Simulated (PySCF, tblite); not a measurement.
# C3H13B2N3S: geometry, infrared bands and NMR shifts

Aim: predict the infrared bands and NMR shifts of C3H13B2N3S (`CNB(N)N(C)BSC`).

Programs: tblite 0.8.0 and PySCF 2.14.0, with density-fitted response routines of our own. Each step states its level of theory. These are calculated values for one molecule in the gas phase, unless marked as measured. Atoms are numbered from 0 throughout.

### 1 Starting geometry

22 atoms, charge 0, multiplicity 1; geometry from: force field or distance geometry start.

Bonds of the start (Å): C0–N1 1.45, N1–B2 1.53, B2–N3 1.52, B2–N4 1.51, N4–C5 1.45, N4–B6 1.53, B6–S7 1.89, S7–C8 1.82, C0–H9 1.10, C0–H10 1.12, C0–H11 1.12, N1–H12 1.07, N3–H13 1.04, N3–H14 1.06, C5–H15 1.11, C5–H16 1.12, C5–H17 1.11, B6–H18 1.20, C8–H19 1.10, C8–H20 1.12, C8–H21 1.12.

### 2 Geometry optimisation with GFN2-xTB

What the job is given:

```
{"job": {"kind": "relax", "xc": "GFN2-xTB", "basis": "xTB"}, "charge": 0, "multiplicity": 1}
C     -3.378500     0.559100    -0.152600
N     -2.383500    -0.452700    -0.442700
B     -1.014500     0.019000     0.050300
N     -0.977600     0.648800     1.436100
N      0.124900     0.375600    -0.868600
C      0.350300    -0.603000    -1.910300
B      1.355300     0.496500     0.025600
S      2.646200    -0.875700    -0.160300
C      4.109800    -0.391600     0.800500
H     -2.959600     1.551700    -0.374300
H     -3.702600     0.486300     0.919100
H     -4.316700     0.409500    -0.737600
H     -2.648900    -1.269700     0.194000
H     -1.827800     1.220000     1.594100
H     -1.022900    -0.170300     2.107400
H      1.261700    -0.294500    -2.472300
H      0.587000    -1.614600    -1.493700
H     -0.471900    -0.652300    -2.657400
H      1.136500     0.938300     1.120000
H      4.774400    -1.251800     0.957800
H      3.711800     0.028600     1.763000
H      4.636400     0.461500     0.301000
```

On the command line:

```
OMP_NUM_THREADS=1 python probes_run.py task.json out
```

One launch serves the whole session: the jobs run in the order shown.

The log of the run:

```text
step      E/eV     max force
  0    -749.20599    4.037
  1    -749.79120    2.663
  2    -750.17611    1.467
  3    -750.35199    0.994
  4    -750.50098    0.891
  5    -750.61402    0.881
  6    -750.75331    0.805
  7    -750.84108    0.618
  8    -750.91837    0.615
  9    -750.98830    0.657
 10    -751.06671    0.636
 11    -751.14995    0.617
 12    -751.22296    0.680
 13    -751.29076    0.675
 14    -751.35627    0.590
 15    -751.42976    0.816
 16    -751.51328    0.808
 17    -751.59446    0.667
 18    -751.66127    0.781
 19    -751.68175    1.052
 20    -751.76027    0.795
 21    -751.81105    0.879
 22    -751.87568    1.030
 23    -751.92799    0.564
 24    -751.97934    1.041
 25    -752.04287    0.496
 26    -752.08785    0.398
 27    -752.11481    0.606
 28    -752.11274    1.063
 29    -752.14811    0.324
 30    -752.15976    0.313
 31    -752.17987    0.238
 32    -752.18806    0.254
 33    -752.20437    0.333
 34    -752.21893    0.304
 35    -752.23762    0.290
 36    -752.25223    0.288
 37    -752.26135    0.429
 38    -752.26929    0.263
 39    -752.27545    0.213
 40    -752.28311    0.158
 41    -752.28671    0.162
 42    -752.29127    0.159
 43    -752.29428    0.159
 44    -752.29709    0.147
 45    -752.29946    0.126
 46    -752.30191    0.136
 47    -752.30465    0.147
 48    -752.30833    0.216
 49    -752.31300    0.224
 50    -752.31770    0.149
 51    -752.32139    0.153
 52    -752.32446    0.150
 53    -752.32754    0.146
 54    -752.33023    0.124
 55    -752.33276    0.132
 56    -752.33538    0.135
 57    -752.33852    0.111
 58    -752.34110    0.135
 59    -752.34384    0.105
 60    -752.34632    0.108
 61    -752.34835    0.089
 62    -752.34953    0.070
 63    -752.35041    0.068
 64    -752.35132    0.067
 65    -752.35272    0.087
 66    -752.35419    0.105
 67    -752.35602    0.100
 68    -752.35819    0.108
 69    -752.36103    0.165
 70    -752.36468    0.208
 71    -752.36826    0.168
 72    -752.37136    0.137
 73    -752.37349    0.127
 74    -752.37516    0.119
 75    -752.37694    0.128
 76    -752.37908    0.109
 77    -752.38113    0.117
 78    -752.38307    0.128
 79    -752.38498    0.142
 80    -752.38715    0.128
 81    -752.38923    0.178
 82    -752.39149    0.171
 83    -752.39368    0.134
 84    -752.39631    0.088
 85    -752.39745    0.077
 86    -752.39853    0.055
 87    -752.39901    0.064
 88    -752.39950    0.047
 89    -752.40002    0.047
 90    -752.40055    0.058
 91    -752.40110    0.051
 92    -752.40168    0.047
 93    -752.40220    0.046
 94    -752.40265    0.043
 95    -752.40311    0.048
 96    -752.40364    0.046
 97    -752.40420    0.043
 98    -752.40466    0.043
 99    -752.40497    0.038
100    -752.40520    0.030
101    -752.40544    0.033
102    -752.40569    0.034
103    -752.40595    0.035
104    -752.40626    0.039
105    -752.40666    0.042
106    -752.40715    0.041
107    -752.40761    0.066
108    -752.40794    0.048
109    -752.40820    0.066
110    -752.40845    0.038
111    -752.40882    0.039
112    -752.40927    0.073
113    -752.40988    0.055
114    -752.41057    0.054
115    -752.41130    0.066
116    -752.41196    0.068
117    -752.41255    0.062
118    -752.41315    0.061
119    -752.41362    0.061
120    -752.41403    0.080
121    -752.41456    0.099
122    -752.41530    0.098
123    -752.41630    0.075
124    -752.41735    0.073
125    -752.41792    0.121
126    -752.41899    0.062
127    -752.41977    0.057
128    -752.42116    0.061
129    -752.42187    0.080
130    -752.42234    0.053
131    -752.42285    0.048
132    -752.42323    0.049
133    -752.42358    0.047
134    -752.42390    0.058
135    -752.42425    0.068
136    -752.42471    0.067
137    -752.42531    0.068
138    -752.42579    0.052
139    -752.42652    0.070
140    -752.42723    0.066
141    -752.42803    0.061
142    -752.42863    0.077
143    -752.42887    0.174
144    -752.42983    0.062
145    -752.43059    0.042
146    -752.43149    0.100
147    -752.43232    0.122
148    -752.43320    0.057
149    -752.43389    0.057
150    -752.43453    0.057
151    -752.43512    0.061
152    -752.43559    0.050
153    -752.43602    0.034
154    -752.43626    0.029
155    -752.43646    0.026
156    -752.43664    0.023
157    -752.43675    0.024
158    -752.43683    0.020
159    -752.43693    0.021
160    -752.43704    0.018
161    -752.43714    0.016
162    -752.43720    0.012
163    -752.43723    0.013
164    -752.43726    0.011
165    -752.43730    0.010
166    -752.43733    0.012
167    -752.43736    0.015
168    -752.43741    0.014
169    -752.43746    0.017
170    -752.43751    0.018
171    -752.43759    0.020
172    -752.43769    0.026
173    -752.43782    0.029
174    -752.43800    0.027
175    -752.43816    0.024
176    -752.43827    0.023
177    -752.43834    0.024
178    -752.43841    0.024
179    -752.43849    0.021
180    -752.43855    0.018
181    -752.43860    0.015
182    -752.43864    0.014
183    -752.43869    0.016
184    -752.43874    0.016
185    -752.43882    0.019
186    -752.43891    0.022
187    -752.43903    0.025
188    -752.43913    0.024
189    -752.43921    0.026
190    -752.43927    0.018
191    -752.43933    0.014
192    -752.43938    0.015
193    -752.43943    0.014
194    -752.43947    0.016
195    -752.43951    0.017
196    -752.43958    0.021
197    -752.43968    0.024
198    -752.43980    0.027
199    -752.43991    0.021
200    -752.43999    0.019
201    -752.44005    0.016
202    -752.44012    0.016
203    -752.44017    0.029
204    -752.44023    0.017
205    -752.44027    0.012
206    -752.44032    0.010
207    -752.44035    0.010
208    -752.44038    0.009
```

Step by step: (not every step is listed)

```
step  energy from step 0 (eV)  largest force (eV/Å)
   0                   0.0000                4.0367
   1                  -0.5852                2.6630
   2                  -0.9701                1.4670
   3                  -1.1460                0.9937
   4                  -1.2950                0.8909
   5                  -1.4080                0.8810
   6                  -1.5473                0.8052
   7                  -1.6351                0.6179
   8                  -1.7124                0.6151
  27                  -2.9088                0.6063
  46                  -3.0959                0.1355
  65                  -3.1467                0.0867
  84                  -3.1903                0.0883
 103                  -3.2000                0.0347
 122                  -3.2093                0.0979
 141                  -3.2220                0.0606
 160                  -3.2310                0.0185
 179                  -3.2325                0.0214
 198                  -3.2338                0.0267
 203                  -3.2342                0.0293
 204                  -3.2342                0.0167
 205                  -3.2343                0.0122
 206                  -3.2343                0.0103
 207                  -3.2344                0.0104
 208                  -3.2344                0.0091
```

Distances of close pairs at the start and the end, largest changes first:

```
  bond  before (Å)  after (Å)  change (Å)
 N4–B6       1.526      1.392      -0.134
 N1–B2       1.530      1.410      -0.120
 B2–N3       1.523      1.406      -0.117
 B6–S7       1.893      1.810      -0.083
N1–H12       1.069      1.006      -0.063
N3–H14       1.060      1.002      -0.058
C8–H20       1.123      1.086      -0.037
 B2–N4       1.507      1.472      -0.034
```

The next job starts from the end point, and lists it.

### 3 Infrared spectrum with GFN2-xTB

What the job is given:

```
{"job": {"kind": "ir", "xc": "GFN2-xTB", "basis": "xTB"}, "charge": 0, "multiplicity": 1}
C     -3.599909     0.212471    -0.017774
N     -2.256492    -0.161593    -0.387702
B     -1.044809     0.343134     0.126605
N     -1.031179     1.331824     1.125663
N      0.225292    -0.141361    -0.438861
C      0.175978    -0.689743    -1.788149
B      1.422837    -0.140746     0.270002
S      2.961266    -0.752111    -0.461899
C      4.145617    -0.417048     0.885533
H     -3.598503     1.215628     0.403573
H     -4.028620    -0.474256     0.722905
H     -4.249615     0.214708    -0.896591
H     -2.234582    -0.958220    -1.002168
H     -1.847858     1.640585     1.618722
H     -0.179447     1.730083     1.470727
H      1.166619    -0.648410    -2.241285
H     -0.142456    -1.736570    -1.775624
H     -0.518837    -0.115868    -2.401830
H      1.484020     0.236426     1.376832
H      5.100663    -0.833882     0.583114
H      3.802696    -0.892263     1.799409
H      4.236909     0.655814     1.027948
```

The log of the run:

```text
mode    cm-1     km/mol
  1      38.3      0.18
  2      73.7      3.89
  3      82.2      0.19
  4      97.1      1.61
  5     102.2      0.28
  6     111.4      0.44
  7     152.8      1.12
  8     164.9      1.65
  9     211.7      0.76
 10     250.8      2.01
 11     272.3      6.99
 12     317.1     32.10
 13     329.2      5.25
 14     353.6    129.73
 15     402.3      1.60
 16     445.5      2.06
 17     517.7     23.91
 18     524.4     11.37
 19     553.2    140.26
 20     721.2     81.35
 21     728.5      6.48
 22     748.6      9.64
 23     762.1     61.63
 24     829.9     10.57
 25     941.9      0.39
 26     962.6      7.07
 27     991.3      1.15
 28    1077.7     44.77
 29    1087.8     47.86
 30    1103.9    109.64
 31    1106.4     20.80
 32    1115.8      2.75
 33    1169.3      1.40
 34    1244.7    292.50
 35    1317.9      1.51
 36    1353.0    275.20
 37    1374.5    345.04
 38    1413.6    132.51
 39    1423.0     85.36
 40    1452.4    277.70
 41    1457.5      2.65
 42    1462.2      3.79
 43    1486.6      4.72
 44    1489.2     14.15
 45    1496.2     18.49
 46    1501.4     15.65
 47    1530.3    180.19
 48    2617.1    126.75
 49    2894.2     81.81
 50    2932.5     43.27
 51    2960.6     71.83
 52    2989.0     37.98
 53    2999.9     24.36
 54    3024.8     29.80
 55    3027.3     11.72
 56    3033.9     13.04
 57    3057.3      7.07
 58    3488.0      3.14
 59    3538.0      1.19
 60    3583.3      0.42
```

Hardware: 1 thread of Arm Neoverse N1, shared host.

The strongest bands and the atoms that carry them (share of the mass-weighted mode):

```
cm⁻¹  km/mol                                 atoms
 354   129.7           H13 44 %, H14 21 %, N3 18 %
 553   140.3            B2 48 %, H12 20 %, N4 11 %
1245   292.5            B2 32 %, H12 20 %, N4 18 %
1353   275.2                     B2 37 %, H12 20 %
1374   345.0                      N4 34 %, B6 25 %
1414   132.5  H9 28 %, H10 16 %, H12 15 %, C0 14 %
1452   277.7  N1 26 %, B2 25 %, H10 14 %, H11 10 %
1530   180.2           H13 36 %, H14 34 %, N3 16 %
```

### 4 Shielding tensors: PBE0/pcSseg-1

Same as in step 3 but for these lines:

```diff
@@ -1,2 +1,2 @@
-{"job": {"kind": "ir", "xc": "GFN2-xTB", "basis": "xTB"}, "charge": 0, "multiplicity": 1}
+{"job": {"kind": "nmr", "xc": "PBE0", "basis": "pcSseg-1"}, "charge": 0, "multiplicity": 1}
 C     -3.599909     0.212471    -0.017774
```

With the program's defaults for keys left out, this is: GIAO PBE0/pcSseg-1 NMR shielding, non-relativistic, gas phase.

The log of the run:

```text
coarse grid: 18304 points
cycle   1  E = -733.7436495937  dE =  9.731e-01  |g| = 5.458e-01  |ddm| = 3.984e+00
cycle   2  E = -733.7259255036  dE =  1.772e-02  |g| = 6.398e-01  |ddm| = 1.028e+00
cycle   3  E = -733.8157426049  dE = -8.982e-02  |g| = 8.069e-02  |ddm| = 5.657e-01
cycle   4  E = -733.8170008965  dE = -1.258e-03  |g| = 3.474e-02  |ddm| = 9.228e-02
cycle   5  E = -733.8172326691  dE = -2.318e-04  |g| = 1.128e-02  |ddm| = 2.932e-02
cycle   6  E = -733.8172592489  dE = -2.658e-05  |g| = 2.506e-03  |ddm| = 1.043e-02
cycle   7  E = -733.8172605971  dE = -1.348e-06  |g| = 4.196e-04  |ddm| = 2.357e-03
final grid: 170600 points
cycle   8  E = -733.8620332250  dE = -5.158e-05  |g| = 1.177e-02  |ddm| = 3.536e-02
cycle   9  E = -733.8620160072  dE =  1.722e-05  |g| = 1.462e-02  |ddm| = 2.104e-02
cycle  10  E = -733.8620660033  dE = -5.000e-05  |g| = 1.376e-03  |ddm| = 1.221e-02
cycle  11  E = -733.8620664046  dE = -4.013e-07  |g| = 3.125e-04  |ddm| = 1.116e-03
cycle  12  E = -733.8620664229  dE = -1.832e-08  |g| = 1.111e-04  |ddm| = 3.208e-04
cycle  13  E = -733.8620664258  dE = -2.839e-09  |g| = 2.981e-05  |ddm| = 1.246e-04
cycle  14  E = -733.8620664260  dE = -2.010e-10  |g| = 6.395e-06  |ddm| = 2.850e-05
converged SCF energy = -733.8620664260

GIAO shielding tensors (ppm)
atom      isotropic    diamagn.    paramagn.     s11        s22        s33       span
  0 C      155.939     239.909     -83.970    132.043    149.499    186.275     54.233
  1 N      207.299     325.580    -118.281    173.070    212.596    236.230     63.160
  2 B       77.860     197.658    -119.799     55.076     76.725    101.778     46.702
  3 N      214.424     319.238    -104.814    184.496    221.136    237.640     53.143
  4 N      136.477     328.249    -191.772     17.147    152.850    239.434    222.287
  5 C      150.764     247.879     -97.115    134.446    136.916    180.930     46.484
  6 B       58.315     198.105    -139.791     18.559     58.586     97.799     79.240
  7 S      558.077    1061.577    -503.500    443.889    590.379    639.963    196.074
  8 C      169.004     250.056     -81.052    152.743    164.420    189.848     37.105
  9 H       29.066      28.549       0.517     24.623     28.631     33.944      9.320
 10 H       28.755      26.812       1.943     23.430     26.511     36.324     12.894
 11 H       28.809      25.998       2.811     23.500     26.929     35.998     12.499
 12 H       30.068      36.420      -6.352     20.333     32.681     37.190     16.857
 13 H       29.763      32.957      -3.194     22.424     28.428     38.439     16.014
 14 H       29.401      34.787      -5.386     21.952     28.243     38.007     16.055
 15 H       28.452      31.498      -3.047     22.195     31.200     31.959      9.764
 16 H       28.985      31.773      -2.788     25.067     26.792     35.096     10.029
 17 H       29.018      31.800      -2.782     24.273     28.688     34.095      9.822
 18 H       26.164      36.320     -10.156     23.118     23.335     32.040      8.922
 19 H       29.761      28.016       1.744     24.288     27.271     37.723     13.434
 20 H       29.382      30.449      -1.068     24.011     27.761     36.373     12.362
 21 H       29.383      30.146      -0.762     23.757     27.683     36.709     12.952
```

Run time: 81 s. Hardware: 1 thread of Arm Neoverse N1, shared host; peak memory 0.94 GiB.

Shifts follow as δ = σ(reference) − σ, with reference shieldings (ppm) from runs at the same level and on the same kind of geometry: 1H TMS 31.72, 13C TMS 186.9, 15N NH3 267.7, 11B BF3·OEt2 100.1, 33S CS2 504. The references are single molecules in the gas phase, so shifts against H2O, NH3, PH3, H3PO4 or CFCl3 are not on the usual liquid scales and can be off by tens of ppm. Atoms listed in one row are averaged.

```
        atoms                              environment  σ (ppm)  δ (ppm)  δ scaled to CDCl3
           C5                methyl carbon bonded to N    150.8     36.2               33.4
           C0                methyl carbon bonded to N    155.9     31.0               28.3
           C8                methyl carbon bonded to S    169.0     17.9               11.2
          H18       hydrogen on a boron bonded to N, S    26.16     5.55                  –
H15, H16, H17  hydrogen on a methyl carbon bonded to N    28.82     2.90               2.84
 H9, H10, H11  hydrogen on a methyl carbon bonded to N    28.88     2.84               2.78
H19, H20, H21  hydrogen on a methyl carbon bonded to S    29.51     2.21               2.19
     H13, H14       hydrogen on a nitrogen bonded to B    29.58     2.13                  –
          H12    hydrogen on a nitrogen bonded to C, B    30.07     1.65                  –
           N4                nitrogen bonded to C, 2 B    136.5    131.3                  –
           N1               nitrogen bonded to C, B, H    207.3     60.4                  –
           N3                nitrogen bonded to B, 2 H    214.4     53.3                  –
           B6                  boron bonded to N, S, H     58.3     41.8                  –
           B2                      boron bonded to 3 N     77.9     22.2                  –
           S7                    sulfur bonded to C, B      558      -54                  –
```

The scaled column applies a straight-line fit of computed shieldings to shifts measured in CDCl3, with any fitted terms for Cl, Br or S neighbours (root-mean-square error 0.16 ppm for H, 1.9 ppm for C).

The run also stored atomic charges by several schemes (e):

```
atoms  Mulliken    IAO  Hirshfeld  ESP fit
   C0     -0.09  -0.29      -0.06    -0.24
   N1     -0.57  -0.44      -0.20    -0.39
   B2      0.63   0.34       0.19     0.43
   N3     -0.49  -0.60      -0.27    -0.94
   N4     -0.67  -0.31      -0.17    -0.27
   C5     -0.12  -0.30      -0.07    -0.18
   B6      0.28  -0.04       0.08     0.25
   S7     -0.28   0.04      -0.06    -0.27
   C8     -0.37  -0.49      -0.12    -0.31
```

Mayer bond orders: C0–N1 0.99, N1–B2 1.15, B2–N3 1.21, B2–N4 0.92, N4–C5 0.97, N4–B6 1.28, B6–S7 1.07, S7–C8 1.00.

### 5 What came out

| quantity | value |
| --- | --- |
| strongest single infrared mode (GFN2-xTB) | 1374 cm⁻¹, 345 km/mol |
| zero-point energy (GFN2-xTB) | 112.2 kcal/mol |
| 13C shifts against TMS (PBE0/pcSseg-1) | 36.2, 31.0, 17.9 ppm |
| 1H shifts against TMS (PBE0/pcSseg-1, means over atoms taken as alike) | 5.55, 2.90, 2.84, 2.21, 2.13, 1.65 ppm |
| 15N shifts against NH3 (PBE0/pcSseg-1) | 131.3, 60.4, 53.3 ppm |
| 11B shifts against BF3·OEt2 (PBE0/pcSseg-1) | 41.8, 22.2 ppm |
| 33S shifts against CS2 (PBE0/pcSseg-1) | -54 ppm |

Relaxing lowered the energy by 3.234 eV in 208 steps; the close pair that moved most is N4–B6, from 1.526 to 1.392 Å. No mode is imaginary among the 60: a minimum at this level. The strongest single mode, at 1374 cm⁻¹, is spread over many atoms; the largest shares are those of N4, B6. GFN2-xTB is a fitted tight-binding method: band positions and strengths are rough. Its intensities can rank the bands wrongly. At PBE0/pcSseg-1: The largest span, 222 ppm, is at N4, where the paramagnetic term is -192 ppm.
